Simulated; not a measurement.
# KF: properties of a relaxed candidate, part 3 of 4

The task, for KF: compute bands, density of states and charges, tighten the relaxation, test it by its phonons and locate the band edges and the effective masses.

DFT PBE, scalar-relativistic, plane waves, PAW. Earlier steps stand in the parts before.

**6. Phonons on a q mesh**

The input, input.yaml:

```yaml
crystal:
  lattice:
    - [2.1040867628, 1.2147950589, 3.4362842611]
    - [-2.1040867628, 1.2147950589, 3.4362842611]
    - [0.0, -2.4295901178, 3.4362842611]
  atoms:
    - { symbol: K, position: [0.2493716433, 0.2493716433, 0.2493716433] }
    - { symbol: F, position: [-0.0006150233, -0.0006150233, -0.0006150233] }
basis:
  ecutwfc: 420
kpoints:
  mp_grid: { grid: [8, 8, 8] }
hamiltonian:
  xc: pbe
scf:
  occupations: { method: fixed }
output:
  eigenvalues: true
phonons:
  method: dfpt
  dielectric: true
  rigid_motions: translations
  eigenvectors: true
  qmesh: [4, 4, 4]
  temperatures: { t_max: 1000, t_step: 100 }
  qpath:
    path:
      - [[0.0, 0.0, 0.0], [0.5, 0.50003152, 3.152e-05], [0.62500788, 0.62504728, 0.2500394]]
      - [[0.75002364, 0.37507093, 0.37504729], [0.0, 0.0, 0.0], [0.50001576, 0.50004729, 0.50003152], [0.75001576, 0.50006305, 0.25004729], [0.5, 0.50003152, 3.152e-05]]
    npoints: 8
```

Command:

```bash
$ dft run input.yaml --threads 1 --pin off --max-ram 2048MiB --backend cpu --events-out ev --progress --plain --runs-dir out
```

Output:

```text
Warning: phonons: the dynamical matrix that this run interpolates holds no multipole term above the dipole-dipole one, and a site of this crystal is no centre of inversion, so its interpolated transverse optical and acoustic branches and sound speeds can stay off near Gamma, and the density of states and the thermodynamics with them. What a run solves at a wave vector of phonons.qpoints, Gamma apart, where the deck admits one, is free of this, and under fd what a larger phonons.supercell samples
Warning: RAYON_NUM_THREADS=1 ignored (pool sized by the plan → 1); use --threads N
Engine: dft, aarch64-unknown-linux-gnu
Pseudopotentials: kind: paw
Pseudopotential: K, paw, valence charge 9, recommended cutoff 420 eV (normal), K.paw
Pseudopotential: F, paw, valence charge 7, recommended cutoff 420 eV (normal), F.paw
Functional definition: PBE
  parameter kappa = 0.804
  parameter beta = 0.06672455060314922
  exchange = pbe_x(kappa = kappa, mu = beta*pi^2/3)
  correlation = pbe_c(beta = beta)
Crystal: 2 atoms, lattice volume = 52.700 Å³
Basis set: ecut = 420 eV, 965 PW (Γ), exchange–correlation on 60×60×60 points (8 copies of the dense FFT grid, shifted against one another)
Bands: 12, of which v1, the nominal top of the filled ones, is band 8 counted from 1 (7 counted from 0)
Symmetry: 6 space group operations
k-points: 150 of 512 (irreducible under 2 space group operations, time reversal used)
Non-local potential: K, projectors of the file, l = 0: 3, l = 1: 2, l = 2: 2
Non-local potential: F, projectors of the file, l = 0: 2, l = 1: 2, l = 2: 1
PAW form: soft (Blöchl's): semilocal exchange-correlation on the pseudo side does not see the compensation charge
PAW one-centre angular grid: K, 110 points (default); XC on 64 Gauss nodes
PAW one-centre angular grid: F, 110 points (default); XC on 64 Gauss nodes
Initial density: superposition of atomic densities (neutral atoms: chi_scale 0, normalization atom), corrected by the library's trained network
Initial wavefunctions: pseudopotential atomic-orbital guess
Functional: x = pbe(κ = 0.804, μ = 0.2195149727645171), c = pbe(β = 0.06672455060314922)
SCF iter   1: F=—  HF=-2348.633630 eV  |F-HF|=—  |Δ(HF+E_count)|=         —  Δρ=7.63e-4  dr2=3.27e-4  ethr=1.77e-3  ⟨swp⟩=4.3  Hψ=9744  notcnv=0  defer=271
preconditioner: auto → none  [insulator: Δε(μ)=5.064 eV  Ē_g=16.686 eV  n_scr=14 (ndim 8)  ℏωp=19.1 eV  f_vac=0.329  ε∞_Penn≈2.3]
SCF iter   2: F=—  HF=-2348.633822 eV  |F-HF|=—  |Δ(HF+E_count)|=   1.92e-4  Δρ=1.05e-3  dr2=3.35e-4  ethr=2.04e-6  ⟨swp⟩=2.1  Hψ=4447  notcnv=0  defer=296
SCF iter   3: F=—  HF=-2348.633804 eV  |F-HF|=—  |Δ(HF+E_count)|=   1.77e-5  Δρ=2.40e-4  dr2=1.33e-5  ethr=2.04e-6  ⟨swp⟩=2.0  Hψ=2552  notcnv=0  defer=286
SCF iter   4: F=—  HF=-2348.633887 eV  |F-HF|=—  |Δ(HF+E_count)|=   8.34e-5  Δρ=9.88e-5  dr2=4.19e-6  ethr=8.34e-8  ⟨swp⟩=2.0  Hψ=3002  notcnv=0  defer=288
SCF iter   5: F=—  HF=-2348.633886 eV  |F-HF|=—  |Δ(HF+E_count)|=   9.78e-7  Δρ=3.81e-5  dr2=5.57e-7  ethr=2.62e-8  ⟨swp⟩=2.1  Hψ=2431  notcnv=0
SCF iter   6: F=—  HF=-2348.633887 eV  |F-HF|=—  |Δ(HF+E_count)|=   4.00e-7  Δρ=1.60e-5  dr2=9.41e-8  ethr=3.48e-9  ⟨swp⟩=2.0  Hψ=2040  notcnv=0
SCF iter   7: F=-2348.633887 eV  HF=-2348.633887 eV  |F-HF|=1.64e-11  |Δ(HF+E_count)|=   1.31e-8  Δρ=3.95e-7  dr2=3.92e-11  ethr=1.00e-12  ⟨swp⟩=6.0  Hψ=12385  notcnv=0
SCF 1 converged in 7 iterations: F = -2348.633887 eV  dr2 = 3.92e-11
DFPT response loops at Γ: preconditioner auto → none (the input reference at scf.mixing.eps_inf says where Resta's filter doesn't serve); β = 0.50; Broyden in place of MSR1
NSCF: frozen V_eff on 65 k-points
NSCF: frozen V_eff on 576 k-points
DFPT response loops at q = (0, 0, 0.25) (fractional): mixed as the last ones told, above
NSCF: frozen V_eff on 300 k-points
DFPT response loops at q = (0, 0, -0.5) (fractional): mixed as the last ones told, above
NSCF: frozen V_eff on 1024 k-points
DFPT response loops at q = (0, 0.25, 0.25) (fractional): mixed as the last ones told, above
NSCF: frozen V_eff on 1024 k-points
DFPT response loops at q = (0, 0.25, -0.5) (fractional): mixed as the last ones told, above
NSCF: frozen V_eff on 1024 k-points
DFPT response loops at q = (0, 0.25, -0.25) (fractional): mixed as the last ones told, above
NSCF: frozen V_eff on 520 k-points
DFPT response loops at q = (0, -0.5, -0.5) (fractional): mixed as the last ones told, above
NSCF: frozen V_eff on 576 k-points
DFPT response loops at q = (0.25, 0.25, 0.25) (fractional): mixed as the last ones told, above
NSCF: frozen V_eff on 576 k-points
DFPT response loops at q = (0.25, 0.25, -0.5) (fractional): mixed as the last ones told, above
NSCF: frozen V_eff on 576 k-points
DFPT response loops at q = (0.25, 0.25, -0.25) (fractional): mixed as the last ones told, above
NSCF: frozen V_eff on 1024 k-points
DFPT response loops at q = (0.25, -0.5, -0.5) (fractional): mixed as the last ones told, above
NSCF: frozen V_eff on 1024 k-points
DFPT response loops at q = (0.25, -0.5, -0.25) (fractional): mixed as the last ones told, above
NSCF: frozen V_eff on 300 k-points
DFPT response loops at q = (-0.5, -0.5, -0.5) (fractional): mixed as the last ones told, above
SCF converged after 7 iterations
Free energy (F): -2348.633887 eV
Harris-Foulkes:  -2348.633887 eV  (|F-HF|=1.64e-11)
Internal energy: -2348.633887 eV  (E = F + TS)
E sigma→0 (E₀):  -2348.633887 eV
Fermi energy:    -0.638273 eV
--- Per-component energies (eV) ---
  E_band       = -159.456231
  E_kinetic    = 461.618512
  E_local      = -1365.479781  (includes V_loc(G=0)·N_el)
  E_nonlocal   = 85.929617
  E_hartree    = 510.886342
  E_xc         = -216.178505
  E_vxc        = -268.683967  (∫ρ·V_xc dr)
  E_paw        = -982.116957  (= ΣΔE_a)
  E_vpaw       = -94.615527  (= ΣTr[D̂ρ^β])
  E_aug_tail   = 0.002047  (compensation charges beyond the density's cutoff)
  E_ewald      = -843.295160
  E_smearing   = -0.000000  (= −TS)
  E_closure    = 0.000000  (closes the sum)
  Σ components = -2348.633887   (vs F -2348.633887, Δ=0.00e0)
--- Band table (eV; the first three rows and the last of 150) ---
  k-point 0: bands = ["-26.9389", "-19.1398", "-10.3538", "-10.3538", "-10.3538", "-0.8182", "-0.8181", "-0.8181", "4.4199", "10.9287", "10.9287", "11.0282"]
  k-point 1: bands = ["-26.9340", "-19.1496", "-10.3679", "-10.3599", "-10.3599", "-0.8476", "-0.8064", "-0.8064", "4.7222", "10.6204", "10.6208", "10.7668"]
  k-point 2: bands = ["-26.9223", "-19.1732", "-10.4031", "-10.3747", "-10.3747", "-0.8898", "-0.7775", "-0.7774", "5.5056", "10.0809", "10.3268", "10.3275"]
  k-point 149: bands = ["-26.9056", "-19.2063", "-10.4553", "-10.3954", "-10.3954", "-0.8953", "-0.7389", "-0.7389", "7.2288", "8.3651", "10.0964", "10.0964"]
--- Phonons (Γ-DFPT): 4 representative perturbations + reference, on 150 of 512 k-points (Σ response iterations 14) ---
  k mesh reduced under 2 symmetry operations, with k and −k counted as one. Each operation leaves every solved perturbation unchanged. A smaller set is not considered because the run solves the response to a homogeneous field
  ASR residual: 5.188e-4 → 0.000e0 eV/Å²; symmetrization residual: 1.960e-6 eV/Å²
  ASR residual per site (eV/Å²): 1.72e-4 5.19e-4
  Γ frequencies (cm⁻¹): 0.00 0.00 0.00 199.26 199.26 199.27
  ε∞ (high-frequency dielectric tensor):
        1.726003     0.000000     0.000000
        0.000000     1.726003    -0.000000
        0.000000    -0.000000     1.726008
  ε⁰ (static dielectric tensor: ions relaxed, cell fixed):
        3.858244     0.000000     0.000000
        0.000000     3.858244    -0.000000
        0.000000    -0.000000     3.858177
  ε⁰ − ε∞ (ionic part):
        2.132241     0.000000     0.000000
        0.000000     2.132241    -0.000000
        0.000000    -0.000000     2.132169
  softest optical mode at Γ: 199.26 cm⁻¹; the repairs (sum rule, projections) moved no ω² at Γ by more than (2.76 cm⁻¹)²
  Born effective charges Z* (e; rows j = field, columns β = displacement):
    site 0:
         1.07669    0.00000    0.00000
         0.00000    1.07669   -0.00000
         0.00000   -0.00000    1.07671
    site 1:
        -1.07669    0.00000    0.00000
         0.00000   -1.07669    0.00000
         0.00000    0.00000   -1.07671
  Z* charge neutrality: 6.204e-5 e pre-enforcement
  k-mesh period / interband length: 33.7 Å / 0.78 Å = 42.99 at k = (0.0000, 0.0000, 0.0000), direct gap 5.238 eV — 14 or more, which is no proof of convergence
  optical modes at Γ without the LO–TO term, one row a degenerate level:
      ω (cm⁻¹)  modes    IR ((D/Å)²/amu)
        199.26      2             4.1836
        199.27      1             2.0919
  optical modes at Γ + LO–TO along q̂ = [1.0000, 0.0000, 0.0000]:
      ω (cm⁻¹)  modes    IR ((D/Å)²/amu)
        199.26      1             2.0918
        199.27      1             2.0919
        297.92      1             2.0918
  optical modes at Γ + LO–TO along q̂ = [0.0000, 1.0000, 0.0000]:
      ω (cm⁻¹)  modes    IR ((D/Å)²/amu)
        199.26      1             2.0918
        199.27      1             2.0919
        297.92      1             2.0918
  optical modes at Γ + LO–TO along q̂ = [0.0000, 0.0000, 1.0000]:
      ω (cm⁻¹)  modes    IR ((D/Å)²/amu)
        199.26      2             4.1836
        297.92      1             2.0919
--- Phonons (arbitrary-q DFPT): 13 irreducible q on the 4×4×4 mesh ---
  q = [0.0000, 0.0000, 0.0000] (star 1, of the zone-centre solve; hermiticity 2.10e-6, symmetrization 2.05e-7): -0.00 0.00 0.00 199.26 199.26 199.27
  q = [0.0000, 0.0000, 0.2500] (star 6, 6 solved perturbations on 288 of 512 k-point pairs; hermiticity 6.78e-7, symmetrization 1.63e-13): 29.68 29.69 101.56 198.32 198.32 274.58
  q = [0.0000, 0.0000, -0.5000] (star 3, 6 solved perturbations on 150 of 512 k-point pairs; hermiticity 8.01e-7, symmetrization 3.13e-13): 42.27 42.28 173.84 197.33 197.33 228.71
  q = [0.0000, 0.2500, 0.2500] (star 6, 4 solved perturbations in 1600 linear systems a pass and spin channel, the states on 512 of 512 k-point pairs; hermiticity 6.45e-7, symmetrization 1.45e-10): 52.98 52.99 96.44 198.17 198.17 274.61
  q = [0.0000, 0.2500, -0.5000] (star 12, 6 solved perturbations on 512 of 512 k-point pairs: no pair is spared here; hermiticity 7.61e-7, symmetrization 0.00e0): 63.22 95.02 150.07 196.47 200.24 230.73
  q = [0.0000, 0.2500, -0.2500] (star 6, 4 solved perturbations in 1552 linear systems a pass and spin channel, the states on 512 of 512 k-point pairs; hermiticity 6.26e-7, symmetrization 2.40e-11): 45.14 98.94 130.97 196.70 202.95 240.67
  q = [0.0000, -0.5000, -0.5000] (star 3, 4 solved perturbations in 820 linear systems a pass and spin channel, the states on 260 of 512 k-point pairs; hermiticity 8.58e-7, symmetrization 6.73e-11): 79.04 79.06 166.47 195.48 195.49 228.91
  q = [0.2500, 0.2500, 0.2500] (star 2, 4 solved perturbations in 816 linear systems a pass and spin channel, the states on 288 of 512 k-point pairs; hermiticity 5.85e-7, symmetrization 1.54e-10): 29.68 29.68 101.57 198.31 198.31 274.59
  q = [0.2500, 0.2500, -0.5000] (star 6, 6 solved perturbations on 288 of 512 k-point pairs; hermiticity 8.51e-7, symmetrization 2.37e-13): 45.14 98.94 130.98 196.69 202.95 240.67
  q = [0.2500, 0.2500, -0.2500] (star 6, 6 solved perturbations on 288 of 512 k-point pairs; hermiticity 5.88e-7, symmetrization 1.39e-13): 63.22 95.02 150.07 196.47 200.24 230.73
  q = [0.2500, -0.5000, -0.5000] (star 6, 4 solved perturbations in 1600 linear systems a pass and spin channel, the states on 512 of 512 k-point pairs; hermiticity 8.48e-7, symmetrization 7.39e-11): 63.21 95.02 150.07 196.47 200.24 230.73
  q = [0.2500, -0.5000, -0.2500] (star 6, 4 solved perturbations in 1552 linear systems a pass and spin channel, the states on 512 of 512 k-point pairs; hermiticity 9.19e-7, symmetrization 1.37e-10): 102.67 105.69 149.18 196.36 204.10 209.86
  q = [-0.5000, -0.5000, -0.5000] (star 1, 4 solved perturbations in 430 linear systems a pass and spin channel, the states on 150 of 512 k-point pairs; hermiticity 6.57e-7, symmetrization 1.57e-10): 42.26 42.26 173.85 197.33 197.33 228.72
  sum rule: each row above includes the acoustic sum rule's correction from the zone centre's row sums; it moved no ω² by more than (2.73 cm⁻¹)²
  mesh force constants: q→R imaginary residual 0.00e0; ASR residual 5.188e-4 → 0.000e0 eV/Å²; symmetrization residual 1.776e-15 eV/Å²
  interpolated dispersion: 51 rows × 6 modes
  density of states and harmonic sums: on the 20×20×20 q-mesh, interpolated from the force constants of a 4×4×4 supercell (with the dipole–dipole term)
  largest difference from the sums on the solved wave vectors: F 1.08e-2 eV, S 1.48e-5 and C_V 4.00e-6 eV/K
  zero-point energy: 0.056491 eV/cell   skipped modes (ω ≤ 0): 3   left out of the sums: 6.25e-5 of the cell's modes: C_V's classical limit lies that fraction below 3 k_B per atom; for a crystal, a wire or a layer, F and S can be off by more, and a phonons.interpolated_qmesh denser along its periods is the remedy for the sampling
```

It took 16 min on 1 thread of Arm Neoverse V1, shared host; peak memory 0.95 GiB.

Frequencies at the path's corners, from the force constants of the 4×4×4 mesh (cm⁻¹):

```
point              frequencies
    X    79 79 166 196 196 229
    U   68 119 154 196 200 218
    K   68 119 154 196 200 218
    L    42 42 174 197 197 229
    W  103 106 149 196 204 210
```

Phonon density of states in bins of 10 cm⁻¹:

(bin centre (cm⁻¹), share of modes (%)): (5, 0.1), (15, 0.5), (25, 1.1), (35, 2.1), (45, 4.4), (55, 4.9), (65, 5.2), (75, 5.3), (85, 4.1), (95, 3.3), (105, 3.3), (115, 2.6), (125, 1.3), (135, 1.7), (145, 3.4), (155, 4.9), (165, 1.5), (175, 0.1), (185, 0.0), (195, 24.7), (205, 8.7), (215, 2.5), (225, 4.2), (235, 2.8), (245, 2.0), (255, 1.7), (265, 1.4), (275, 1.1), (285, 0.8), (295, 0.3)

phthermo.tsv, divided by the number of atoms:

```
T (K)  F_vib (meV)  S (k_B)  C_V (k_B)
    0         28.2     0.00       0.00
  100         22.2     1.70       2.01
  200          0.0     3.35       2.68
  300        -34.0     4.47       2.85
  400        -76.3     5.30       2.91
  500       -124.9     5.96       2.94
  600       -178.6     6.49       2.96
  700       -236.6     6.95       2.97
  800       -298.3     7.35       2.98
  900       -363.1     7.70       2.98
 1000       -430.9     8.01       2.99
```

**7. Band edges anywhere in the zone**

The input, input.yaml:

```yaml
crystal:
  lattice:
    - [2.1045008126, 1.2150341107, 3.4370946662]
    - [-2.1045008126, 1.2150341107, 3.4370946662]
    - [0.0, -2.4300682213, 3.4370946662]
  atoms:
    - { symbol: K, position: [0.2493696479, 0.2493696479, 0.2493696479] }
    - { symbol: F, position: [-0.0006130279, -0.0006130279, -0.0006130279] }
basis:
  ecutwfc: 420
kpoints:
  mp_grid: { grid: [8, 8, 8] }
  band_path: { path: [VBM, CBM], npoints: 2 }
hamiltonian:
  xc: pbe
scf:
  occupations: { method: gaussian, width: 0.02 }
output:
  forces: false
  stress: false
  eigenvalues: true
checkpoint:
  read: start.run
  write: ck
  compress: false
  write_wavefunctions: false
  write_every: 100000
```

Command:

```bash
$ dft run input.yaml --threads 1 --pin off --max-ram 2048MiB --backend cpu --events-out ev --progress --plain --runs-dir out
```

Output, shortened:

```text
[...]
SCF converged after 3 iterations
Free energy (F): -2348.634068 eV
[...]
E sigma→0 (E₀):  -2348.634068 eV
Fermi energy:    1.886972 eV
[...]
--- Band table (eV; the first three rows and the last of 65) ---
  k-point 0: bands = ["-26.9438", "-19.1424", "-10.3588", "-10.3588", "-10.3588", "-0.8208", "-0.8207", "-0.8207", "4.4151", "10.9232", "10.9232", "11.0222"]
[...]
```

Run time: 8.3 s. Hardware: 1 thread of Arm Neoverse V1, shared host; peak memory 0.31 GiB.

start.run is the saved state of the run that this one goes on from.

[end of part 3 of 4]
